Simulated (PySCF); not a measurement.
# C3H9Tl: NMR shieldings

Wanted: NMR shieldings for C3H9Tl (`[CH3][Tl]([CH3])[CH3]`).

Programs: PySCF 2.14.0, with routines of our own; each step states its level. All values are computed. Atoms count from 0.

### Step 1. The system as given

13 atoms, charge 0, multiplicity 1; geometry from: GFN2-xTB.

### Step 2. Optimising the geometry at PBE0-D3(BJ)/def2-SVP

The job: settings as JSON, then the geometry in Å.

```
{"job": {"xc": "PBE0", "basis": "def2-SVP", "d3": "d3bj", "grid": 1, "maxiter": 30, "shake": 0.01, "kind": "geom"}, "charge": 0, "multiplicity": 1}
C     -0.461970     2.254070    -0.149210
Tl    -0.004720    -0.004530     0.023840
C      2.201800    -0.718640     0.144690
C     -1.707060    -1.556830     0.009150
H     -0.407830     2.571230    -1.206290
H      0.217760     2.873920     0.422110
H     -1.478050     2.492950     0.192130
H      2.430050    -1.146130     1.125000
H      2.906960     0.113940     0.018280
H      2.406930    -1.477520    -0.590520
H     -2.652640    -1.131380     0.439880
H     -1.937540    -1.850770    -1.007810
H     -1.507850    -2.437200     0.568420
```

The run is started by

```sh
$ OMP_NUM_THREADS=1 python heavy_run.py task.json out
```

The driver reads the jobs from task.json and runs them one after another.

What it wrote:

```text
step   0  E = -291.94094712  max force = 0.034619
step   1  E = -291.94917977  max force = 0.005832
step   2  E = -291.94943201  max force = 0.002452
step   3  E = -291.94950588  max force = 0.000494
step   4  E = -291.94951380  max force = 0.000338
optimisation converged
```

Run time: 42 s. Hardware: 1 thread of Intel Xeon Platinum 8259CL at 2.50GHz, shared host; peak memory 0.5 GiB.

The steps of the relaxation:

```
step  energy from step 0 (eV)  largest force component (eV/Å)
   0                   0.0000                          1.7802
   1                  -0.2240                          0.2999
   2                  -0.2309                          0.1261
   3                  -0.2329                          0.0254
   4                  -0.2331                          0.0174
```

Distances of close pairs at the start and the end, largest changes first:

```
  bond  before (Å)  after (Å)  change (Å)
Tl1–C2       2.322      2.225      -0.098
C0–Tl1       2.311      2.227      -0.083
Tl1–C3       2.304      2.227      -0.077
C3–H12       1.062      1.099      +0.037
C3–H10       1.123      1.099      -0.024
 C2–H9       1.076      1.100      +0.023
C3–H11       1.083      1.101      +0.018
 C0–H5       1.083      1.099      +0.016
```

The next job starts from the end point, and lists it.

```
                         at the end point                value
  point group (found at 0.08 Å tolerance)                   C1
rotational constants (GHz, main isotopes)  4.008, 3.944, 2.066
                        dipole moment (D)                 0.07
```

### Step 3. NMR shieldings: PBE0/pcJ-1 Tl:dyall-v2z, spin-free

The job: settings as JSON, then the geometry in Å.

```
{"job": {"xc": "PBE0", "basis": {"default": "pcJ-1", "Tl": "dyall-v2z"}, "rel": "sf", "two": true, "kind": "hnmr"}, "charge": 0, "multiplicity": 1}
C     -0.457339     2.170413    -0.146715
Tl     0.011194    -0.001012     0.016923
C      2.121248    -0.694687     0.144976
C     -1.661088    -1.471682     0.018006
H     -0.381670     2.462588    -1.205457
H      0.264367     2.764232     0.431307
H     -1.477556     2.374196     0.205575
H      2.290871    -1.132428     1.140071
H      2.819240     0.138490    -0.010241
H      2.300324    -1.473795    -0.610068
H     -2.568394    -1.016724     0.438368
H     -1.863865    -1.766329    -1.023262
H     -1.391519    -2.369793     0.590370
```

Method: PBE0/pcJ-1 Tl:dyall-v2z GIAO NMR shielding, X2C without spin-orbit coupling but with the spin-dependent field terms, Gaussian nuclei, gas phase.

What it wrote:

```text
spin-free SCF
coarse grid: 46344 points
cycle   1  E = -20368.8411810731  dE = -1.091e+00  |g| = 1.812e+00  |ddm| = 2.905e+00
cycle   2  E = -20368.7960310925  dE =  4.515e-02  |g| = 9.212e-01  |ddm| = 1.162e+00
cycle   3  E = -20368.8619797881  dE = -6.595e-02  |g| = 7.675e-01  |ddm| = 1.081e+00
cycle   4  E = -20368.9209307653  dE = -5.895e-02  |g| = 8.503e-02  |ddm| = 3.854e-01
cycle   5  E = -20368.9223463602  dE = -1.416e-03  |g| = 4.611e-03  |ddm| = 5.866e-02
cycle   6  E = -20368.9223482857  dE = -1.925e-06  |g| = 7.577e-04  |ddm| = 3.919e-03
final grid: 96776 points
cycle   7  E = -20368.9177788309  dE = -2.246e-04  |g| = 6.580e-02  |ddm| = 1.552e-03
cycle   8  E = -20368.9177787069  dE =  1.240e-07  |g| = 1.307e-03  |ddm| = 1.654e-03
cycle   9  E = -20368.9177783851  dE =  3.217e-07  |g| = 1.733e-03  |ddm| = 2.333e-03
cycle  10  E = -20368.9177789687  dE = -5.836e-07  |g| = 1.941e-04  |ddm| = 1.520e-03
cycle  11  E = -20368.9177789753  dE = -6.607e-09  |g| = 9.839e-06  |ddm| = 1.528e-04
converged SCF energy = -20368.9177789753
two-component SCF
cycle   1  E = -20368.9177789743  dE = -2.037e+04  |FDS-SDF| = 9.839e-06
cycle   2  E = -20368.9177789743  dE = -1.819e-11  |FDS-SDF| = 8.297e-06
converged, E = -20368.9177789743

Field gradients (au) and densities at the nuclei (bohr^-3)
atom        Vxx        Vyy        Vzz        centre      nuclear mean
  0 C      0.0003     0.0266    -0.0269        125.735        125.733
  1 Tl    -7.5622    -7.6368    15.1990    2505794.878    2285813.020
  2 C     -0.0020    -0.0284     0.0304        125.735        125.732
  3 C     -0.0000    -0.0275     0.0275        125.735        125.732
  4 H     -0.1435    -0.1511     0.2946          0.465          0.465
  5 H     -0.1435    -0.1533     0.2968          0.467          0.467
  6 H     -0.1435    -0.1538     0.2973          0.468          0.468
  7 H     -0.1437    -0.1516     0.2953          0.466          0.466
  8 H     -0.1435    -0.1541     0.2976          0.468          0.468
  9 H     -0.1436    -0.1523     0.2959          0.466          0.466
 10 H     -0.1436    -0.1535     0.2971          0.468          0.468
 11 H     -0.1435    -0.1510     0.2945          0.465          0.465
 12 H     -0.1435    -0.1537     0.2972          0.468          0.468
without picture change
  1 Tl                          20.1620                   6661850.057

Core orbital energies (eV)
atom   shell        mean    spread
  1 Tl 1s       -85459.763   0.000
  1 Tl 2s       -15252.517   0.000
  1 Tl 3s        -3659.150   0.000
  1 Tl 4s         -826.348   0.000
  1 Tl 5s         -135.973   0.000
  1 Tl 2p1/2    -13183.981   0.000
  1 Tl 2p3/2    -13183.938   0.000
  1 Tl 3p1/2     -3058.066   0.000
  1 Tl 3p3/2     -3057.947   0.001
  1 Tl 4p1/2      -627.321   0.000
  1 Tl 4p3/2      -627.116   0.001
  1 Tl 5p1/2       -80.881   0.000
  1 Tl 5p3/2       -80.618   0.002
  1 Tl 3d3/2     -2404.578   0.028
  1 Tl 3d5/2     -2404.509   0.081
  1 Tl 4d3/2      -385.048   0.056
  1 Tl 4d5/2      -384.917   0.153
  1 Tl 5d3/2       -17.571   0.009
  1 Tl 5d5/2       -17.410   0.212
  1 Tl 4f5/2      -119.405   0.028
  1 Tl 4f7/2      -119.256   0.121

Shielding tensors (ppm)
atom      isotropic    diamagn.    paramagn.     s11        s22        s33       span
  0 C       179.94      250.97      -71.03     155.57     186.75     197.49      41.92
  1 Tl     9809.61     8617.00     1192.61    9267.95    9287.70   10873.18    1605.22
  2 C       180.85      250.93      -70.07     155.78     189.80     196.97      41.19
  3 C       180.58      250.95      -70.37     155.73     188.34     197.68      41.95
  4 H        31.15       29.89        1.26      25.60      27.53      40.32      14.72
  5 H        30.64       29.99        0.65      24.49      27.91      39.51      15.02
  6 H        30.56       30.06        0.50      24.26      28.10      39.30      15.04
  7 H        31.08       29.86        1.21      25.29      27.65      40.29      14.99
  8 H        30.43       30.03        0.40      24.01      28.10      39.20      15.20
  9 H        30.83       29.92        0.91      24.80      27.83      39.86      15.06
 10 H        30.62       30.06        0.56      24.37      28.06      39.41      15.04
 11 H        31.20       29.89        1.31      25.62      27.55      40.43      14.81
 12 H        30.58       29.99        0.59      24.29      27.98      39.46      15.17
```

It took 5.3 min on 1 thread of Intel Xeon Platinum 8259CL at 2.50GHz, shared host; peak memory 2.2 GiB.

### Step 4. NMR shieldings: PBE0/pcJ-1 Tl:dyall-v2z, non-relativistic

The job, as its differences from that of step 3:

```diff
@@ -1,2 +1,2 @@
-{"job": {"xc": "PBE0", "basis": {"default": "pcJ-1", "Tl": "dyall-v2z"}, "rel": "sf", "two": true, "kind": "hnmr"}, "charge": 0, "multiplicity": 1}
+{"job": {"xc": "PBE0", "basis": {"default": "pcJ-1", "Tl": "dyall-v2z"}, "rel": "nr", "kind": "hnmr"}, "charge": 0, "multiplicity": 1}
 C     -0.457339     2.170413    -0.146715
```

With the program's defaults for keys left out, this is: PBE0/pcJ-1 Tl:dyall-v2z GIAO NMR shielding, non-relativistic, Gaussian nuclei, gas phase.

What it wrote:

```text
non-relativistic SCF
coarse grid: 46344 points
cycle   1  E = -19081.5735264319  dE = -4.051e+03  |g| = 3.716e+01  |ddm| = 9.143e+00
cycle   2  E = -19081.5188419970  dE =  5.468e-02  |g| = 1.352e+01  |ddm| = 4.193e+00
cycle   3  E = -19082.6069157287  dE = -1.088e+00  |g| = 8.390e+00  |ddm| = 4.630e+00
cycle   4  E = -19084.4867484255  dE = -1.880e+00  |g| = 9.421e-01  |ddm| = 2.475e+00
cycle   5  E = -19084.5411979053  dE = -5.445e-02  |g| = 2.395e-01  |ddm| = 7.609e-01
cycle   6  E = -19084.5479939472  dE = -6.796e-03  |g| = 3.570e-02  |ddm| = 2.091e-01
cycle   7  E = -19084.5482821515  dE = -2.882e-04  |g| = 1.138e-02  |ddm| = 4.072e-02
cycle   8  E = -19084.5483097598  dE = -2.761e-05  |g| = 8.185e-04  |ddm| = 9.570e-03
cycle   9  E = -19084.5483099384  dE = -1.786e-07  |g| = 1.584e-04  |ddm| = 1.251e-03
final grid: 96776 points
cycle  10  E = -19084.5475581448  dE = -3.004e-07  |g| = 2.566e-03  |ddm| = 6.478e-04
cycle  11  E = -19084.5475581432  dE =  1.557e-09  |g| = 2.088e-04  |ddm| = 3.159e-04
cycle  12  E = -19084.5475581388  dE =  4.347e-09  |g| = 2.905e-04  |ddm| = 3.591e-04
cycle  13  E = -19084.5475581496  dE = -1.076e-08  |g| = 1.702e-05  |ddm| = 1.926e-04
cycle  14  E = -19084.5475581497  dE = -4.366e-11  |g| = 5.556e-06  |ddm| = 2.044e-05
converged SCF energy = -19084.5475581497
check of the scalar solution
cycle   1  E = -19084.5475581497  dE = -1.908e+04  |FDS-SDF| = 5.556e-06
cycle   2  E = -19084.5475581496  dE =  6.912e-11  |FDS-SDF| = 6.776e-06
converged, E = -19084.5475581496

Field gradients (au) and densities at the nuclei (bohr^-3)
atom        Vxx        Vyy        Vzz        centre      nuclear mean
  0 C      0.0251     0.0555    -0.0805        125.140        125.137
  1 Tl    -5.4930    -5.5855    11.0785     375713.512     373282.086
  2 C      0.0245     0.0535    -0.0780        125.139        125.137
  3 C      0.0247     0.0552    -0.0799        125.139        125.137
  4 H     -0.1429    -0.1541     0.2971          0.464          0.464
  5 H     -0.1426    -0.1565     0.2991          0.466          0.466
  6 H     -0.1426    -0.1569     0.2996          0.467          0.467
  7 H     -0.1430    -0.1547     0.2977          0.465          0.465
  8 H     -0.1425    -0.1573     0.2999          0.467          0.467
  9 H     -0.1428    -0.1554     0.2983          0.465          0.465
 10 H     -0.1427    -0.1566     0.2993          0.467          0.467
 11 H     -0.1429    -0.1541     0.2970          0.464          0.464
 12 H     -0.1426    -0.1568     0.2995          0.467          0.467

Core orbital energies (eV)
atom   shell        mean    spread
  1 Tl 1s       -77135.791   0.000
  1 Tl 2s       -12993.300   0.000
  1 Tl 3s        -3094.017   0.000
  1 Tl 4s         -682.823   0.000
  1 Tl 5s         -108.799   0.000
  1 Tl 2p       -12501.989   0.040
  1 Tl 3p        -2860.628   0.122
  1 Tl 4p         -580.525   0.233
  1 Tl 5p          -74.627   0.355
  1 Tl 3d        -2426.201   0.105
  1 Tl 4d         -392.133   0.230
  1 Tl 5d          -20.146   0.233
  1 Tl 4f         -136.682   0.249

Shielding tensors (ppm)
atom      isotropic    diamagn.    paramagn.     s11        s22        s33       span
  0 C       195.95      254.08      -58.13     179.26     196.93     211.65      32.39
  1 Tl     4956.66     9898.04    -4941.38    4677.09    4690.76    5502.14     825.05
  2 C       196.96      254.04      -57.08     179.34     198.19     213.36      34.02
  3 C       196.59      254.04      -57.45     179.54     196.96     213.28      33.74
  4 H        31.90       30.20        1.70      25.89      28.15      41.64      15.76
  5 H        31.40       30.32        1.08      24.82      28.50      40.89      16.07
  6 H        31.32       30.39        0.94      24.57      28.69      40.71      16.14
  7 H        31.83       30.18        1.64      25.60      28.25      41.63      16.03
  8 H        31.22       30.37        0.86      24.35      28.70      40.63      16.28
  9 H        31.60       30.24        1.35      25.13      28.43      41.24      16.11
 10 H        31.38       30.38        1.00      24.68      28.65      40.80      16.12
 11 H        31.95       30.19        1.75      25.90      28.17      41.76      15.86
 12 H        31.36       30.31        1.04      24.63      28.58      40.86      16.22
```

Wall time 2.2 min (1 thread of Intel Xeon Platinum 8259CL at 2.50GHz, shared host); peak memory 1.7 GiB.

### Step 5. NMR shieldings: GIAO PBE0/pcJ-1 Tl:def2-TZVP, core potentials from Rb on, else non-relativistic

The job, as its differences from that of step 4:

```diff
@@ -1,2 +1,2 @@
-{"job": {"xc": "PBE0", "basis": {"default": "pcJ-1", "Tl": "dyall-v2z"}, "rel": "nr", "kind": "hnmr"}, "charge": 0, "multiplicity": 1}
+{"job": {"xc": "PBE0", "basis": {"default": "pcJ-1", "Tl": "def2-TZVP"}, "rel": "ecp", "pop": false, "kind": "hnmr"}, "charge": 0, "multiplicity": 1}
 C     -0.457339     2.170413    -0.146715
```

Method: GIAO PBE0/pcJ-1 Tl:def2-TZVP NMR shielding, scalar-relativistic core potentials on the heavy atoms, no spin-orbit coupling, gas phase.

What it wrote:

```text
coarse grid: 46344 points
cycle   1  E = -291.2873417549  dE = -2.979e+01  |g| = 1.753e+00  |ddm| = 9.804e+00
cycle   2  E = -290.7517606286  dE =  5.356e-01  |g| = 2.593e+00  |ddm| = 5.379e+00
cycle   3  E = -292.0457780940  dE = -1.294e+00  |g| = 1.242e-01  |ddm| = 2.675e+00
cycle   4  E = -292.0473218843  dE = -1.544e-03  |g| = 1.064e-01  |ddm| = 1.977e-01
cycle   5  E = -292.0500044672  dE = -2.683e-03  |g| = 1.201e-02  |ddm| = 8.292e-02
cycle   6  E = -292.0500456380  dE = -4.117e-05  |g| = 1.280e-03  |ddm| = 1.693e-02
cycle   7  E = -292.0500460369  dE = -3.988e-07  |g| = 5.071e-04  |ddm| = 2.055e-03
final grid: 96776 points
cycle   8  E = -292.0500249469  dE =  7.435e-08  |g| = 8.114e-04  |ddm| = 1.349e-03
cycle   9  E = -292.0500246616  dE =  2.852e-07  |g| = 1.329e-03  |ddm| = 1.882e-03
cycle  10  E = -292.0500251189  dE = -4.572e-07  |g| = 3.080e-05  |ddm| = 1.165e-03
cycle  11  E = -292.0500251191  dE = -1.864e-10  |g| = 6.121e-06  |ddm| = 2.630e-05
converged SCF energy = -292.0500251191

GIAO shielding tensors (ppm)
atom      isotropic    diamagn.    paramagn.     s11        s22        s33       span
  0 C      179.160     251.092     -71.931    155.889    187.139    194.453     38.563
  1 Tl         nan         nan         nan        nan        nan        nan        nan
  2 C      180.249     251.091     -70.842    156.500    190.593    193.654     37.154
  3 C      179.995     251.075     -71.079    156.436    188.617    194.932     38.496
  4 H       31.220      29.852       1.368     26.160     27.806     39.695     13.534
  5 H       30.636      29.979       0.657     24.936     28.338     38.635     13.699
  6 H       30.524      30.056       0.468     24.681     28.515     38.376     13.695
  7 H       31.133      29.880       1.254     25.844     27.990     39.566     13.722
  8 H       30.360      30.020       0.340     24.408     28.503     38.169     13.760
  9 H       30.857      29.953       0.904     25.315     28.185     39.070     13.755
 10 H       30.580      30.055       0.525     24.822     28.467     38.453     13.631
 11 H       31.252      29.875       1.377     26.186     27.804     39.765     13.578
 12 H       30.552      29.992       0.560     24.752     28.389     38.516     13.764
```

Run time: 30 s. Hardware: 1 thread of Intel Xeon Platinum 8259CL at 2.50GHz, shared host; peak memory 1.4 GiB.

An atom whose core is replaced by a potential has no meaningful shielding, so its row holds no numbers.

### Step 6. Shieldings side by side

```
                                                                                    run     Tl1     C0     C2     C3    H8   H12    H6     time
             step 3, PBE0/pcJ-1 Tl:dyall-v2z, spin-free with spin-dependent field terms  9809.6  179.9  180.9  180.6  30.4  30.6  30.6  5.3 min
                                      step 4, PBE0/pcJ-1 Tl:dyall-v2z, non-relativistic  4956.7  195.9  197.0  196.6  31.2  31.4  31.3  2.2 min
step 5, GIAO PBE0/pcJ-1 Tl:def2-TZVP, core potentials from Rb on, else non-relativistic       –  179.2  180.2  180.0  30.4  30.6  30.5     30 s
```

### Step 7. Results

| quantity | value |
| --- | --- |
| point group | C1 |
| rotational constants (main isotopes) | 4.01, 3.94, 2.07 GHz |
| shieldings (step 3, PBE0/pcJ-1 Tl:dyall-v2z, spin-free with spin-dependent field terms) | C0 179.9, Tl1 9809.6, C2 180.9, C3 180.6 ppm |
| shieldings (step 4, PBE0/pcJ-1 Tl:dyall-v2z, non-relativistic) | C0 195.9, Tl1 4956.7, C2 197.0, C3 196.6 ppm |
| shieldings (step 5, GIAO PBE0/pcJ-1 Tl:def2-TZVP, core potentials from Rb on, else non-relativistic) | C0 179.2, C2 180.2, C3 180.0 ppm |

What this shows: Relaxing lowered the energy by 0.233 eV in 4 steps; the close pair that moved most is Tl1–C2, from 2.322 to 2.225 Å. In step 3, Tl1 has the widest tensor, 1605 ppm. The steps not marked spin–orbit leave spin-orbit coupling out. Tl1 moves most between the runs, by 4853 ppm; the labels say what changes from run to run. No run holds spin-orbit coupling, which is large for shieldings at and beside heavy atoms.
